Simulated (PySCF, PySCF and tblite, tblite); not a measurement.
# C₅H₁₂GeS: telling isomers apart by computed NMR, part 3 of 4

PySCF and tblite. Atoms count from 0. Earlier steps stand in the parts before.

### 10 GFN2-xTB relaxation, isomer C, conformer 1

What the job is given:

```
{"job": {"xc": "GFN2-xTB", "basis": "xTB", "kind": "relax"}, "charge": 0, "multiplicity": 1}
Ge    -2.113100    -1.172400     0.468200
C     -0.524200    -0.308700    -0.260900
C      0.738800    -1.033400     0.287200
C      2.012800    -0.418500    -0.296100
S      2.235700     1.289800     0.295000
C      0.684700     1.905100    -0.463300
C     -0.522700     1.180300     0.116300
H     -2.126200    -2.660400     0.067000
H     -2.110500    -1.054600     2.015600
H     -3.384500    -0.468300    -0.096000
H     -0.561300    -0.419400    -1.359500
H      0.753100    -0.980400     1.396400
H      0.681000    -2.100600     0.003500
H      2.001400    -0.456000    -1.401100
H      2.878600    -1.016200     0.061300
H      0.724200     1.783500    -1.552300
H      0.603400     2.993400    -0.235500
H     -1.445500     1.644800    -0.285100
H     -0.535500     1.301200     1.231800
```

Log:

```text
step      E/eV     max force
  0    -598.24024    0.989
  1    -598.32672    0.594
  2    -598.38179    0.364
  3    -598.39619    0.294
  4    -598.40499    0.214
  5    -598.40924    0.120
  6    -598.41279    0.212
  7    -598.41560    0.186
  8    -598.41784    0.106
  9    -598.41938    0.078
 10    -598.42071    0.108
 11    -598.42179    0.116
 12    -598.42255    0.074
 13    -598.42304    0.055
 14    -598.42339    0.035
 15    -598.42339    0.035
 16    -598.42354    0.030
 17    -598.42382    0.031
 18    -598.42390    0.030
 19    -598.42406    0.027
 20    -598.42414    0.027
 21    -598.42423    0.026
 22    -598.42429    0.021
 23    -598.42435    0.014
 24    -598.42439    0.015
 25    -598.42444    0.021
 26    -598.42449    0.023
 27    -598.42454    0.017
 28    -598.42458    0.015
 29    -598.42462    0.016
 30    -598.42466    0.014
 31    -598.42468    0.009
 32    -598.42470    0.010
 33    -598.42473    0.016
 34    -598.42477    0.025
 35    -598.42482    0.024
 36    -598.42487    0.013
 37    -598.42490    0.012
 38    -598.42493    0.019
 39    -598.42497    0.025
 40    -598.42501    0.019
 41    -598.42504    0.012
 42    -598.42506    0.011
 43    -598.42509    0.018
 44    -598.42511    0.018
 45    -598.42512    0.009
 46    -598.42513    0.008
 47    -598.42514    0.007
 48    -598.42515    0.009
 49    -598.42515    0.007
 50    -598.42516    0.008
 51    -598.42517    0.008
 52    -598.42517    0.007
 53    -598.42518    0.006
 54    -598.42519    0.006
 55    -598.42519    0.007
 56    -598.42520    0.007
 57    -598.42520    0.006
 58    -598.42521    0.005
 59    -598.42522    0.007
 60    -598.42522    0.005
 61    -598.42522    0.002
```

Gain 0.185 eV; displacement 0.05 Å root mean square.

**GFN2-xTB relaxation, isomer C, conformer 2**

What the job is given:

```
{"job": {"xc": "GFN2-xTB", "basis": "xTB", "kind": "relax"}, "charge": 0, "multiplicity": 1}
Ge     1.867800     0.819600     0.473200
C      0.595600    -0.018200    -0.783500
C     -0.615900     0.865000    -1.040700
C     -1.584600     0.964500     0.138100
S     -2.308700    -0.675100     0.530300
C     -0.712100    -1.461400     0.897200
C      0.213900    -1.440000    -0.327700
H      3.118100    -0.073900     0.621900
H      2.290400     2.197300    -0.091200
H      1.219600     1.026400     1.876600
H      1.152100    -0.122000    -1.733900
H     -0.286400     1.889000    -1.308200
H     -1.183600     0.471700    -1.912600
H     -2.407500     1.650100    -0.112400
H     -1.074600     1.371000     1.045500
H     -0.903600    -2.514100     1.200300
H     -0.228800    -0.954600     1.769500
H     -0.296500    -1.970700    -1.164000
H      1.134900    -2.015300    -0.085800
```

Log:

```text
step      E/eV     max force
  0    -598.25119    0.828
  1    -598.32293    0.641
  2    -598.37035    0.369
  3    -598.38489    0.265
  4    -598.39649    0.252
  5    -598.40126    0.201
  6    -598.40551    0.169
  7    -598.40845    0.153
  8    -598.41101    0.158
  9    -598.41280    0.115
 10    -598.41468    0.121
 11    -598.41670    0.159
 12    -598.41835    0.122
 13    -598.41930    0.074
 14    -598.41990    0.065
 15    -598.42053    0.072
 16    -598.42132    0.086
 17    -598.42210    0.075
 18    -598.42266    0.060
 19    -598.42303    0.045
 20    -598.42339    0.062
 21    -598.42377    0.057
 22    -598.42415    0.059
 23    -598.42448    0.043
 24    -598.42475    0.032
 25    -598.42475    0.032
 26    -598.42486    0.023
 27    -598.42501    0.018
 28    -598.42504    0.016
 29    -598.42511    0.013
 30    -598.42515    0.018
 31    -598.42524    0.023
 32    -598.42533    0.028
 33    -598.42543    0.023
 34    -598.42551    0.019
 35    -598.42558    0.025
 36    -598.42568    0.024
 37    -598.42578    0.025
 38    -598.42587    0.018
 39    -598.42592    0.022
 40    -598.42596    0.024
 41    -598.42601    0.018
 42    -598.42605    0.014
 43    -598.42608    0.012
 44    -598.42611    0.016
 45    -598.42614    0.015
 46    -598.42617    0.011
 47    -598.42620    0.013
 48    -598.42622    0.014
 49    -598.42624    0.012
 50    -598.42626    0.009
 51    -598.42627    0.006
 52    -598.42628    0.005
 53    -598.42628    0.007
 54    -598.42629    0.006
 55    -598.42629    0.004
```

Relaxing gained 0.175 eV and moved the atoms by 0.07 Å on average (rms).

### 11 Shieldings, isomer C, conformer 1: PBE0/pcSseg-1

What the job is given:

```
{"job": {"xc": "PBE0", "basis": "pcSseg-1", "kind": "nmr", "pop": false}, "charge": 0, "multiplicity": 1}
Ge    -2.147665    -1.186894     0.458333
C     -0.509745    -0.307288    -0.243246
C      0.735265    -1.014704     0.285844
C      2.016092    -0.440171    -0.295474
S      2.244519     1.293268     0.209425
C      0.675360     1.916215    -0.469987
C     -0.510212     1.174449     0.123900
H     -2.195966    -2.635272     0.086922
H     -2.201900    -1.107973     1.949755
H     -3.388355    -0.537006    -0.067360
H     -0.515594    -0.391406    -1.336919
H      0.768949    -0.927266     1.375623
H      0.683457    -2.080006     0.036010
H      2.006126    -0.471552    -1.386926
H      2.892303    -0.973670     0.070544
H      0.712481     1.801899    -1.555309
H      0.644911     2.976345    -0.221965
H     -1.433041     1.640002    -0.238934
H     -0.486788     1.280280     1.212302
```

Log:

```text
coarse grid: 69296 points
cycle   1  E = -2671.9742058273  dE =  2.587e-02  |g| = 8.782e-01  |ddm| = 4.019e+00
cycle   2  E = -2671.9525747076  dE =  2.163e-02  |g| = 8.868e-01  |ddm| = 9.988e-01
cycle   3  E = -2672.0351535772  dE = -8.258e-02  |g| = 1.165e-01  |ddm| = 6.365e-01
cycle   4  E = -2672.0376136655  dE = -2.460e-03  |g| = 4.694e-02  |ddm| = 1.651e-01
cycle   5  E = -2672.0381249630  dE = -5.113e-04  |g| = 6.444e-03  |ddm| = 5.401e-02
cycle   6  E = -2672.0381340231  dE = -9.060e-06  |g| = 9.588e-04  |ddm| = 7.511e-03
final grid: 145288 points
cycle   7  E = -2672.0380889722  dE = -1.494e-07  |g| = 7.753e-04  |ddm| = 2.843e-03
cycle   8  E = -2672.0380889431  dE =  2.912e-08  |g| = 8.643e-04  |ddm| = 1.383e-03
cycle   9  E = -2672.0380891100  dE = -1.669e-07  |g| = 1.200e-04  |ddm| = 7.186e-04
cycle  10  E = -2672.0380891134  dE = -3.401e-09  |g| = 1.767e-05  |ddm| = 1.752e-04
cycle  11  E = -2672.0380891134  dE = -3.820e-11  |g| = 3.243e-06  |ddm| = 1.681e-05
converged SCF energy = -2672.0380891134

GIAO shielding tensors (ppm)
atom      isotropic    diamagn.    paramagn.     s11        s22        s33       span
  0 Ge    1546.105    2754.943   -1208.838   1459.827   1476.531   1701.956    242.129
  1 C      158.159     249.508     -91.349    153.330    156.840    164.305     10.975
  2 C      151.205     246.987     -95.782    137.669    157.099    158.846     21.178
  3 C      149.122     247.366     -98.244    141.168    150.450    155.749     14.582
  4 S      496.643    1054.311    -557.668    367.229    505.325    617.376    250.147
  5 C      149.121     247.370     -98.250    141.157    150.457    155.748     14.591
  6 C      151.203     246.994     -95.791    137.663    157.110    158.835     21.172
  7 H       28.342      29.167      -0.825     21.538     23.252     40.237     18.698
  8 H       28.435      29.189      -0.754     21.787     24.110     39.408     17.621
  9 H       28.344      29.169      -0.825     21.540     23.256     40.237     18.697
 10 H       30.594      32.971      -2.377     26.608     30.864     34.310      7.702
 11 H       30.056      30.923      -0.867     25.696     30.381     34.092      8.396
 12 H       29.662      31.145      -1.483     23.217     30.413     35.355     12.138
 13 H       29.059      29.740      -0.680     24.044     28.168     34.967     10.923
 14 H       29.177      28.811       0.366     23.671     27.094     36.764     13.093
 15 H       29.060      29.740      -0.680     24.045     28.168     34.966     10.921
 16 H       29.177      28.812       0.365     23.672     27.095     36.764     13.093
 17 H       29.662      31.146      -1.484     23.216     30.415     35.355     12.139
 18 H       30.056      30.924      -0.867     25.698     30.381     34.090      8.393
```

It took 29 s on 1 thread of AMD EPYC 7B13, shared host; peak memory 1.1 GiB.

Key values: HOMO -6.29 eV, LUMO 0.93 eV; dipole 1.37 D.

### 12 Shieldings, isomer C, conformer 2: PBE0/pcSseg-1

What the job is given:

```
{"job": {"xc": "PBE0", "basis": "pcSseg-1", "kind": "nmr", "pop": false}, "charge": 0, "multiplicity": 1}
Ge     1.842602     0.833237     0.527910
C      0.586046    -0.025052    -0.761940
C     -0.636606     0.836446    -1.069748
C     -1.564265     0.978094     0.122379
S     -2.261981    -0.628226     0.608780
C     -0.676866    -1.472427     0.888218
C      0.188907    -1.442902    -0.357267
H      3.062743    -0.020108     0.674318
H      2.271990     2.162759    -0.007303
H      1.335449     1.082685     1.914991
H      1.167842    -0.104551    -1.690494
H     -0.306834     1.834668    -1.377493
H     -1.194827     0.395399    -1.901298
H     -2.417408     1.612886    -0.113528
H     -1.036019     1.391550     0.985527
H     -0.930146    -2.493765     1.169508
H     -0.176717    -0.981887     1.727347
H     -0.357067    -1.917999    -1.178068
H      1.093354    -2.031557    -0.169303
```

Log:

```text
coarse grid: 69296 points
cycle   1  E = -2671.9724276252  dE =  3.720e-02  |g| = 8.780e-01  |ddm| = 4.004e+00
cycle   2  E = -2671.9520049265  dE =  2.042e-02  |g| = 8.841e-01  |ddm| = 9.728e-01
cycle   3  E = -2672.0332790629  dE = -8.127e-02  |g| = 1.124e-01  |ddm| = 6.209e-01
cycle   4  E = -2672.0355063770  dE = -2.227e-03  |g| = 4.579e-02  |ddm| = 1.613e-01
cycle   5  E = -2672.0359948993  dE = -4.885e-04  |g| = 6.738e-03  |ddm| = 5.281e-02
cycle   6  E = -2672.0360047655  dE = -9.866e-06  |g| = 1.253e-03  |ddm| = 8.530e-03
final grid: 145288 points
cycle   7  E = -2672.0359341414  dE = -2.245e-07  |g| = 1.223e-03  |ddm| = 4.034e-03
cycle   8  E = -2672.0359339820  dE =  1.594e-07  |g| = 1.481e-03  |ddm| = 3.145e-03
cycle   9  E = -2672.0359345121  dE = -5.301e-07  |g| = 1.573e-04  |ddm| = 1.571e-03
cycle  10  E = -2672.0359345176  dE = -5.520e-09  |g| = 2.288e-05  |ddm| = 2.524e-04
cycle  11  E = -2672.0359345178  dE = -1.301e-10  |g| = 6.860e-06  |ddm| = 3.296e-05
converged SCF energy = -2672.0359345178

GIAO shielding tensors (ppm)
atom      isotropic    diamagn.    paramagn.     s11        s22        s33       span
  0 Ge    1581.189    2755.819   -1174.630   1482.166   1558.333   1703.068    220.902
  1 C      157.453     247.508     -90.055    150.435    155.325    166.599     16.164
  2 C      152.155     245.867     -93.712    140.492    150.268    165.704     25.212
  3 C      153.466     248.775     -95.309    147.078    151.561    161.758     14.680
  4 S      488.834    1054.573    -565.739    356.765    493.715    616.022    259.257
  5 C      153.484     248.767     -95.283    147.100    151.568    161.784     14.684
  6 C      152.164     245.870     -93.705    140.500    150.284    165.709     25.210
  7 H       28.413      29.533      -1.119     21.577     23.089     40.575     18.998
  8 H       28.412      29.531      -1.119     21.576     23.087     40.573     18.997
  9 H       27.656      29.287      -1.631     20.591     24.571     37.805     17.214
 10 H       29.687      31.733      -2.046     25.486     27.318     36.257     10.771
 11 H       29.623      30.562      -0.939     24.822     28.257     35.789     10.967
 12 H       29.644      30.114      -0.470     25.667     27.360     35.903     10.236
 13 H       29.396      29.126       0.269     23.821     27.077     37.290     13.469
 14 H       28.698      30.287      -1.588     24.597     28.162     33.335      8.738
 15 H       29.397      29.127       0.271     23.822     27.077     37.292     13.469
 16 H       28.699      30.287      -1.587     24.599     28.162     33.338      8.740
 17 H       29.645      30.116      -0.472     25.668     27.363     35.904     10.236
 18 H       29.623      30.563      -0.940     24.822     28.258     35.790     10.968
```

Wall time 30 s (1 thread of AMD EPYC 7B13, shared host); peak memory 1.1 GiB.

In short: HOMO -6.31 eV, LUMO 0.88 eV; dipole 1.41 D.

### 13 The ensemble, isomer C: properties at PBE0/pcSseg-1

What the job is given:

```
{"job": {"study": "conf", "smiles": "[GeH3][CH]1CCSCC1", "search": {"seed": 2945, "n_embed": 60, "ff_keep": 14, "window": 2.5, "nmax": 4, "temps": [250, 298.15, 350], "t_ref": 298.15, "order": 0.0005}, "level": {"nmr": {"xc": "PBE0", "basis": "pcSseg-1"}}, "kind": "conf"}, "charge": 0, "multiplicity": 1}
Ge    -2.147665    -1.186894     0.458333
C     -0.509745    -0.307288    -0.243246
C      0.735265    -1.014704     0.285844
C      2.016092    -0.440171    -0.295474
S      2.244519     1.293268     0.209425
C      0.675360     1.916215    -0.469987
C     -0.510212     1.174449     0.123900
H     -2.195966    -2.635272     0.086922
H     -2.201900    -1.107973     1.949755
H     -3.388355    -0.537006    -0.067360
H     -0.515594    -0.391406    -1.336919
H      0.768949    -0.927266     1.375623
H      0.683457    -2.080006     0.036010
H      2.006126    -0.471552    -1.386926
H      2.892303    -0.973670     0.070544
H      0.712481     1.801899    -1.555309
H      0.644911     2.976345    -0.221965
H     -1.433041     1.640002    -0.238934
H     -0.486788     1.280280     1.212302
```

Log:

```text
conformer  sym    E(xTB)   E(DFT)   G(298.15 K)  weight  dipole/D
    1     Cs      0.025    0.000    0.000   0.8454    1.366
    2     Cs      0.000    0.779    1.006   0.1547    1.407

mean shielding (ppm) by class
class atoms           250 K   298.15 K      350 K
  0 Ge 0           1550.588   1551.531    1552.33
  1 C  1            158.068    158.049    158.033
  2 C  2,6          151.326    151.352    151.373
  3 C  3,5          149.678    149.795    149.894
  4 S  4            495.645    495.436    495.258
  5 H  7,8,9         28.347     28.341     28.336
  6 H  10            30.478     30.454     30.433
  7 H  11,18         30.001     29.989     29.979
  8 H  12,17          29.66     29.659     29.659
  9 H  13,15         29.103     29.112     29.119
 10 H  14,16         29.116     29.103     29.092
```

The search (ETKDG and KDG, UFF, GFN2-xTB) embedded 60 structures, kept 5 distinct ones after the force field and 4 after xTB; 2 were carried on (window 2.5 kcal/mol at the search's own energies). Energies: PBE0/pcSseg-1 with D3(BJ).

Conformer by conformer (298 K):

```
no.  group  mirror pair  ΔE xTB  ΔE DFT    ΔG  weight (%)  μ (D)     A, B, C (GHz)
  1     Cs           no    0.03    0.00  0.00        84.5   1.37  3.77, 0.66, 0.59
  2     Cs           no    0.00    0.78  1.01        15.5   1.41  2.79, 0.85, 0.79
```

Energies in kcal/mol. ΔG holds xTB vibrations and rotation, symmetry numbers and mirror pairs.

Weights (%) by temperature:

```
no.  250 K  298 K  350 K
  1   87.2   84.5   82.3
  2   12.8   15.5   17.7
```

Other ways of weighting, at the same temperature:

```
                                  scheme    1   2  mean μ (D)
                         DFT free energy   85  15        1.37
            DFT energy, symmetry counted   79  21        1.38
                        DFT energy alone   79  21        1.38
            xTB energy, symmetry counted   49  51        1.39
                         xTB free energy   58  42        1.38
                   lowest conformer only  100   0        1.37
                           equal weights   50  50        1.39
conformers found from three starts alone  100   0        1.37
```

Shifts against references run at the same level (33S CS2 504, 1H TMS 31.72, 73Ge GeMe4 1331, 13C TMS 186.9 ppm of shielding), by class of atoms, at 298 K:

```
     atoms                          environment  no. 1  no. 2  average
    C3, C5                  sp3 CH2 bonded to S   37.8   33.5     37.1
    C2, C6                    sp3 CH2 in a ring   35.7   34.8     35.6
        C1                  sp3 CH bonded to Ge   28.8   29.5     28.9
H7, H8, H9  hydrogen on a germanium bonded to C   3.34   3.56     3.38
  H14, H16   hydrogen on an sp3 CH2 bonded to S   2.54   3.02     2.61
  H13, H15   hydrogen on an sp3 CH2 bonded to S   2.66   2.32     2.61
  H12, H17     hydrogen on an sp3 CH2 in a ring   2.05   2.07     2.06
  H11, H18     hydrogen on an sp3 CH2 in a ring   1.66   2.09     1.73
       H10   hydrogen on an sp3 CH bonded to Ge   1.12   2.03     1.26
       Ge0           germanium bonded to C, 3 H   -215   -250     -221
        S4                       sulfide sulfur      7     15        8
```

Effective distances for nuclear Overhauser effects, ⟨r⁻⁶⟩^(−1/6) as a mean over all pairs of two classes, so longer than the nearest pair where a class holds remote atoms (Å): H11···H12 1.98; H13···H14 1.99; H10···H12 2.47; H10···H13 2.59; H11···H14 2.78; H12···H13 2.80; H12···H14 2.82; H10···H11 2.88.

### 14 Shieldings, isomer B, conformer 1: LC-wPBE/pcSseg-1 in cyclohexane

What the job is given:

```
{"job": {"xc": "LC-wPBE", "basis": "pcSseg-1", "solvent": "cyclohexane", "kind": "nmr", "pop": false}, "charge": 0, "multiplicity": 1}
Ge     2.112790    -0.012443    -0.747079
C      0.771585    -0.409216     0.660864
C     -0.436272    -1.207142     0.158521
C     -1.283527    -0.434215    -0.849909
C     -1.837243     0.858113    -0.263894
S     -0.523552     1.987166     0.259368
C      0.328323     0.859416     1.382503
H      2.563243    -1.282403    -1.390914
H      3.310446     0.623652    -0.123499
H      1.665886     0.892690    -1.843171
H      1.286935    -1.046640     1.402489
H     -0.085361    -2.134520    -0.315830
H     -1.061862    -1.493046     1.011188
H     -2.118379    -1.065194    -1.172986
H     -0.677275    -0.195167    -1.735020
H     -2.490806     0.639120     0.585680
H     -2.415966     1.396831    -1.016233
H     -0.315727     0.620689     2.232258
H      1.196957     1.411560     1.758203
```

Log:

```text
coarse grid: 69296 points
cycle   1  E = -2672.1158080424  dE =  4.465e-01  |g| = 9.255e-01  |ddm| = 3.948e+00
cycle   2  E = -2672.1457269723  dE = -2.992e-02  |g| = 7.793e-01  |ddm| = 8.308e-01
cycle   3  E = -2672.1872819130  dE = -4.155e-02  |g| = 7.151e-02  |ddm| = 3.786e-01
cycle   4  E = -2672.1880135415  dE = -7.316e-04  |g| = 1.422e-02  |ddm| = 7.985e-02
cycle   5  E = -2672.1880765253  dE = -6.298e-05  |g| = 7.460e-03  |ddm| = 2.810e-02
cycle   6  E = -2672.1880905652  dE = -1.404e-05  |g| = 1.054e-03  |ddm| = 1.102e-02
cycle   7  E = -2672.1880910574  dE = -4.922e-07  |g| = 5.197e-04  |ddm| = 3.202e-03
final grid: 145288 points
cycle   8  E = -2672.1881945735  dE = -1.465e-07  |g| = 2.209e-04  |ddm| = 1.783e-03
cycle   9  E = -2672.1881945885  dE = -1.498e-08  |g| = 1.330e-04  |ddm| = 4.675e-04
cycle  10  E = -2672.1881945925  dE = -3.996e-09  |g| = 3.338e-05  |ddm| = 1.355e-04
cycle  11  E = -2672.1881945931  dE = -6.294e-10  |g| = 1.576e-05  |ddm| = 9.977e-05
converged SCF energy = -2672.1881945931

GIAO shielding tensors (ppm)
atom      isotropic    diamagn.    paramagn.     s11        s22        s33       span
  0 Ge    1578.501    2754.102   -1175.601   1490.490   1540.546   1704.467    213.977
  1 C      165.537     247.719     -82.183    152.515    167.083    177.013     24.497
  2 C      160.496     245.374     -84.879    153.517    158.579    169.390     15.873
  3 C      164.709     246.770     -82.061    155.154    165.517    173.456     18.302
  4 C      159.375     248.388     -89.013    153.192    159.459    165.474     12.281
  5 S      564.102    1055.445    -491.343    438.121    537.440    716.745    278.624
  6 C      157.033     247.836     -90.803    149.497    157.721    163.880     14.382
  7 H       28.629      29.315      -0.686     21.636     23.290     40.961     19.325
  8 H       28.593      29.322      -0.729     21.577     23.168     41.034     19.457
  9 H       27.509      28.714      -1.205     20.065     24.821     37.640     17.575
 10 H       29.807      31.430      -1.622     25.457     26.725     37.240     11.784
 11 H       29.802      30.875      -1.073     24.790     28.059     36.555     11.765
 12 H       30.169      31.133      -0.964     25.846     27.737     36.924     11.078
 13 H       30.044      29.528       0.516     24.596     27.487     38.049     13.452
 14 H       29.873      30.301      -0.428     25.857     29.805     33.958      8.101
 15 H       29.283      29.638      -0.355     23.846     27.540     36.464     12.619
 16 H       29.313      29.036       0.277     23.745     26.613     37.582     13.837
 17 H       29.008      30.275      -1.267     23.311     27.404     36.310     12.999
 18 H       29.265      30.331      -1.066     24.010     27.281     36.505     12.495
```

Run time: 39 s. Hardware: 1 thread of AMD EPYC 7B13, shared host; peak memory 1.3 GiB.

In short: HOMO -9.06 eV, LUMO 3.27 eV; dipole 2.40 D.

(Continued in part 4 of 4.)
